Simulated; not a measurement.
**Hf3ZrTe8: a trial structure relaxed**

Aim: relax a trial structure of Hf3ZrTe8 and see where it ends.

Computed with an electronic-structure code (DFT PBE, scalar-relativistic, plane waves, PAW, unless a step's input says otherwise).

## Step 1: The starting structure

Symmetry: P-3m1, No. 164, trigonal system. The conventional cell has a = 3.975 Å, b = 3.975 Å, c = 28.624 Å, α = 90.00°, β = 90.00°, γ = 120.00°. Zr (site symmetry -3m) is surrounded by 6 Te at 2.92 Å. Hf (site symmetry 3m) is surrounded by 6 Te at 2.90 Å. Hf (site symmetry -3m) is surrounded by 6 Te at 2.90 Å. Te (site symmetry 3m) is surrounded by 3 Hf at 2.90 Å. Te (site symmetry 3m) is surrounded by 3 Zr at 2.92 Å.

Coordinates:

```cif
data_structure
_symmetry_space_group_name_H-M 'P-3m1'
_symmetry_Int_Tables_number 164
_cell_length_a 3.9753
_cell_length_b 3.9753
_cell_length_c 28.6240
_cell_angle_alpha 90.000
_cell_angle_beta 90.000
_cell_angle_gamma 120.000
_cell_volume 391.75
loop_
_atom_site_label
_atom_site_type_symbol
_atom_site_symmetry_multiplicity
_atom_site_Wyckoff_symbol
_atom_site_fract_x
_atom_site_fract_y
_atom_site_fract_z
_atom_site_occupancy
Zr1 Zr 1 b 0.00000 0.00000 0.50000 1
Hf1 Hf 2 c 0.00000 0.00000 0.74885 1
Hf2 Hf 1 a 0.00000 0.00000 0.00000 1
Te1 Te 2 d 0.33333 0.66667 0.81084 1
Te2 Te 2 d 0.33333 0.66667 0.06196 1
Te3 Te 2 d 0.33333 0.66667 0.31308 1
Te4 Te 2 d 0.33333 0.66667 0.56290 1
```

The start is the relaxed end of an invented cell (made as: elements ordered on the sites of the HfTe2 type, Hf/Zr on Hf (P-3m1, No. 164)), taken up again for a closer look.

## Step 2: The guess as it stands, on a coarse mesh

The input, input.yaml:

```yaml
crystal:
  lattice:
    - [3.9753494, 0.0, 0.0]
    - [-1.9876747, 3.4427536, 0.0]
    - [0.0, 0.0, 28.6239615]
  atoms:
    - { symbol: Zr, position: [0.0, 0.0, 0.5] }
    - { symbol: Hf, position: [0.0, 0.0, 0.748851] }
    - { symbol: Hf, position: [0.0, 0.0, 0.0] }
    - { symbol: Hf, position: [0.0, 0.0, 0.251149] }
    - { symbol: Te, position: [0.3333333, 0.6666667, 0.810836] }
    - { symbol: Te, position: [0.3333333, 0.6666667, 0.061957] }
    - { symbol: Te, position: [0.3333333, 0.6666667, 0.313081] }
    - { symbol: Te, position: [0.3333333, 0.6666667, 0.562901] }
    - { symbol: Te, position: [0.6666667, 0.3333333, 0.938043] }
    - { symbol: Te, position: [0.6666667, 0.3333333, 0.189164] }
    - { symbol: Te, position: [0.6666667, 0.3333333, 0.437099] }
    - { symbol: Te, position: [0.6666667, 0.3333333, 0.686919] }
basis:
  ecutwfc: 420
kpoints:
  mp_grid: { grid: [6, 6, 1] }
hamiltonian:
  xc: pbe
scf:
  occupations: { method: gaussian, width: 0.1 }
  lower_state_search: "off"
output:
  forces: true
  stress: true
  eigenvalues: true
```

Started as:

```console
> dft run input.yaml --threads 4 --pin off --max-ram 8192MiB --backend cpu --events-out ev --progress --plain --runs-dir out
```

Log, shortened:

```text
Warning: RAYON_NUM_THREADS=4 ignored (pool sized by the plan → 4); use --threads N
[...]
Pseudopotentials: kind: paw
Pseudopotential: Zr, paw, valence charge 12, recommended cutoff 420 eV (normal), Zr.paw
Pseudopotential: Hf, paw, valence charge 26, recommended cutoff 420 eV (normal), Hf.paw
Pseudopotential: Te, paw, valence charge 16, recommended cutoff 420 eV (normal), Te.paw
Functional definition: PBE
[...]
Crystal: 12 atoms, lattice volume = 391.752 Å³
Basis set: ecut = 420 eV, 7739 PW (Γ), exchange–correlation on 54×54×384 points (8 copies of the dense FFT grid, shifted against one another)
Bands: 131, of which v1, the nominal top of the filled ones, is band 109 counted from 1 (108 counted from 0)
Symmetry: 12 space group operations
Space group: P-3m1 (ITA 164), of the structure as read, at distance tolerance 7.3e-5 Å
k-points: 7 of 36
[...]
SCF iter   1: F=—  HF=-107197.647771 eV  |F-HF|=—  |Δ(HF+E_count)|=         —  Δρ=1.50e-3  dr2=8.06e-2  ethr=1.77e-3  ⟨swp⟩=6.0  Hψ=3232  notcnv=0  defer=3
[...]
SCF iter   7: F=-107197.649338 eV  HF=-107197.649338 eV  |F-HF|=2.07e-9  |Δ(HF+E_count)|=   7.47e-9  Δρ=2.25e-6  dr2=1.98e-8  ethr=4.59e-11  ⟨swp⟩=10.9  Hψ=4198  notcnv=0
[...]
SCF converged after 7 iterations
Free energy (F): -107197.649338 eV
[...]
E sigma→0 (E₀):  -107197.638033 eV
Entropy (-TS):   -0.022610 eV (-1.884 meV/atom)
Fermi energy:    9.740618 eV
[...]
--- Forces (eV/Å), atoms counted from 1 ---
  atom   1  Zr     0.00000000    -0.00000000     0.00000000
  atom   2  Hf    -0.00000000     0.00000000    -0.00671495
  atom   3  Hf     0.00000000     0.00000000     0.00000000
  atom   4  Hf     0.00000000    -0.00000000     0.00671495
  atom   5  Te     0.00000000    -0.00000000     0.01298930
  atom   6  Te    -0.00000000    -0.00000000     0.01119675
  atom   7  Te     0.00000000    -0.00000000     0.00737058
  atom   8  Te     0.00000000    -0.00000000    -0.00739725
[...]
--- Stress (GPa, compression-positive) ---
       -0.175632       0.000000       0.000000
        0.000000      -0.175632       0.000000
        0.000000       0.000000       0.104228
  P = ⅓ Tr σ = -0.0823 GPa (-0.823 kbar)
--- Band table (eV; the first three rows and the last of 7) ---
[...]
```

Run time: 6.3 s. Hardware: 4 threads of Arm Neoverse V1, shared host; peak memory 1.4 GiB.

From the probe: pressure -0.1 GPa, largest force 0.01 eV/Å, gap on this mesh none (metal). The relaxation goes to the converged mesh at once.

## Step 3: Spin check on a coarse mesh

input.yaml: that of step 2 with these lines changed.

```diff
@@ -6,3 +6,3 @@
   atoms:
-    - { symbol: Zr, position: [0.0, 0.0, 0.5] }
+    - { symbol: Zr, position: [0.0, 0.0, 0.5], spin: 1.0 }
     - { symbol: Hf, position: [0.0, 0.0, 0.748851] }
@@ -31 +31,4 @@
   eigenvalues: true
+  populations: true
+magnetization:
+  spin_polarized: true
```

Started as:

```console
> dft run input.yaml --threads 4 --pin off --max-ram 8192MiB --backend cpu --events-out ev --progress --plain --runs-dir out
```

Log, shortened:

```text
[...]
SCF converged after 22 iterations
Magnetization: 0.0000 μB (109.0000 up, 109.0000 down)
Absolute magnetization: 0.0001 μB (∫|ρ↑−ρ↓|, with the PAW one-centre terms)
Spin contamination: 0.0000 ħ² per cell (⟨S²⟩ above its minimum at these occupations)
[...]
Free energy (F): -107197.649338 eV
[...]
E sigma→0 (E₀):  -107197.638033 eV
Entropy (-TS):   -0.022610 eV (-1.884 meV/atom)
Fermi energy:    9.740631 eV
[...]
--- Forces (eV/Å), atoms counted from 1 ---
  atom   1  Zr     0.00000000    -0.00000000     0.00000000
  atom   2  Hf     0.00000000     0.00000000    -0.00668665
  atom   3  Hf     0.00000000     0.00000000     0.00000000
  atom   4  Hf     0.00000000    -0.00000000     0.00668665
  atom   5  Te    -0.00000000    -0.00000000     0.01300459
  atom   6  Te    -0.00000000    -0.00000000     0.01120593
  atom   7  Te     0.00000000    -0.00000000     0.00738210
  atom   8  Te     0.00000000    -0.00000000    -0.00739350
[...]
--- Stress (GPa, compression-positive) ---
       -0.175551       0.000000       0.000000
        0.000000      -0.175551       0.000000
        0.000000       0.000000       0.104307
  P = ⅓ Tr σ = -0.0823 GPa (-0.823 kbar)
--- Band table (eV; the first three rows and the last of 14) ---
[...]
--- Löwdin populations: 12 sites ---
  site symbol       q [e]    m [muB]
     0     Zr     11.5420     0.0000
     1     Hf     25.5626     0.0000
     2     Hf     25.5632     0.0000
     3     Hf     25.5626     0.0000
     4     Te     16.1387    -0.0000
     5     Te     16.1377    -0.0000
     6     Te     16.1285    -0.0000
     7     Te     16.1647    -0.0000
     8     Te     16.1377    -0.0000
     9     Te     16.1387    -0.0000
    10     Te     16.1647    -0.0000
    11     Te     16.1285    -0.0000
  spilling = 0.002892 (of n_electrons = 218.000000)
```

Run time: 34 s. Hardware: 4 threads of Arm Neoverse V1, shared host; peak memory 1.6 GiB.

By site:

```
atom  Löwdin electrons
 Zr1             11.54
 Hf2             25.56
 Hf3             25.56
 Hf4             25.56
 Te5             16.14
 Te6             16.14
 Te7             16.13
 Te8             16.16
 Te9             16.14
Te10             16.14
Te11             16.16
Te12             16.13
```

The Löwdin counts miss 0.63 of the 218 electrons, which the atomic orbitals do not span, so they are no charges.

The same cell is solved with trial moments on Zr. The largest site moment that stays is 0.00 μB and the cell's total 0.00 μB. The workflow keeps spin only above 0.25 μB on a site, so the next run goes without spin.

## Step 4: Full relaxation

input.yaml: that of step 3 with these lines changed.

```diff
@@ -6,3 +6,3 @@
   atoms:
-    - { symbol: Zr, position: [0.0, 0.0, 0.5], spin: 1.0 }
+    - { symbol: Zr, position: [0.0, 0.0, 0.5] }
     - { symbol: Hf, position: [0.0, 0.0, 0.748851] }
@@ -21,3 +21,3 @@
 kpoints:
-  mp_grid: { grid: [6, 6, 1] }
+  mp_grid: { grid: [12, 12, 2] }
 hamiltonian:
@@ -26,3 +26,2 @@
   occupations: { method: gaussian, width: 0.1 }
-  lower_state_search: "off"
 output:
@@ -31,4 +30,6 @@
   eigenvalues: true
-  populations: true
-magnetization:
-  spin_polarized: true
+relax:
+  adjacent_minimum: "off"
+  f_tol: 0.01
+  max_steps: 80
+  cell: { stress_tol: 0.05 }
```

Started as:

```console
> dft run input.yaml --threads 4 --pin off --max-ram 8192MiB --backend cpu --events-out ev --progress --plain --runs-dir out
```

Log, shortened:

```text
Warning: RAYON_NUM_THREADS=4 ignored (pool sized by the plan → 4); use --threads N
[...]
Pseudopotentials: kind: paw
Pseudopotential: Zr, paw, valence charge 12, recommended cutoff 420 eV (normal), Zr.paw
Pseudopotential: Hf, paw, valence charge 26, recommended cutoff 420 eV (normal), Hf.paw
Pseudopotential: Te, paw, valence charge 16, recommended cutoff 420 eV (normal), Te.paw
Functional definition: PBE
[...]
Crystal: 12 atoms, lattice volume = 391.752 Å³
Basis set: ecut = 420 eV, 7739 PW (Γ), exchange–correlation on 54×54×384 points (8 copies of the dense FFT grid, shifted against one another)
Bands: 131, of which v1, the nominal top of the filled ones, is band 109 counted from 1 (108 counted from 0)
Symmetry: 12 space group operations
Space group: P-3m1 (ITA 164), of the structure as read, at distance tolerance 7.3e-5 Å
k-points: 38 of 288
[...]
    - [3.975349417713553, 0.0, 0.0]
    - [-1.9876747088567766, 3.442753584659613, 0.0]
    - [0.0, 0.0, 28.6239615]
  atoms:
    - { symbol: Zr, position: [0.0, 0.0, 0.4999999999999999] }
    - { symbol: Hf, position: [0.0, 0.0, 0.7488509999999998] }
    - { symbol: Hf, position: [0.0, 0.0, 0.0] }
    - { symbol: Hf, position: [0.0, 0.0, 0.25114899999999996] }
    - { symbol: Te, position: [0.3333333333333333, 0.6666666666666666, 0.8108359999999999] }
    - { symbol: Te, position: [0.3333333333333333, 0.6666666666666666, 0.06195699999999999] }
    - { symbol: Te, position: [0.3333333333333333, 0.6666666666666666, 0.31308099999999994] }
    - { symbol: Te, position: [0.3333333333333333, 0.6666666666666666, 0.5629009999999999] }
    - { symbol: Te, position: [0.6666666666666666, 0.3333333333333333, 0.9380429999999997] }
    - { symbol: Te, position: [0.6666666666666666, 0.3333333333333333, 0.18916399999999997] }
    - { symbol: Te, position: [0.6666666666666666, 0.3333333333333333, 0.43709899999999996] }
    - { symbol: Te, position: [0.6666666666666666, 0.3333333333333333, 0.6869189999999998] }
```

Wall time 83 s (4 threads of Arm Neoverse V1, shared host); peak memory 2.1 GiB.

Step by step:

```csv
step,E - E(step 1) (eV/cell),largest force component (eV/Å),pressure (GPa),volume (Å³)
1,0.0000,0.0072,-0.02,391.75
2,0.0000,0.0072,-0.02,391.75
```

Step 1 is the start. Step 2 repeats the geometry before it on a plane-wave basis chosen anew for that cell, so its energy need not be comparable with the rows above.

|  | before | after | change |
| --- | --- | --- | --- |
| a (Å) | 3.975 | 3.975 | 0.0 % |
| b (Å) | 3.975 | 3.975 | 0.0 % |
| c (Å) | 28.624 | 28.624 | 0.0 % |
| volume (Å³/atom) | 32.65 | 32.65 | 0.0 % |
| shortest distance (Å) | 2.900 | 2.900 | 0.0 % |
| space group (0.01 Å) | P-3m1 | P-3m1 | same |

Forces and stress were held to the start's 12 operations: a distortion of lower symmetry was not tested.

(Continued in part 2 of 2.)
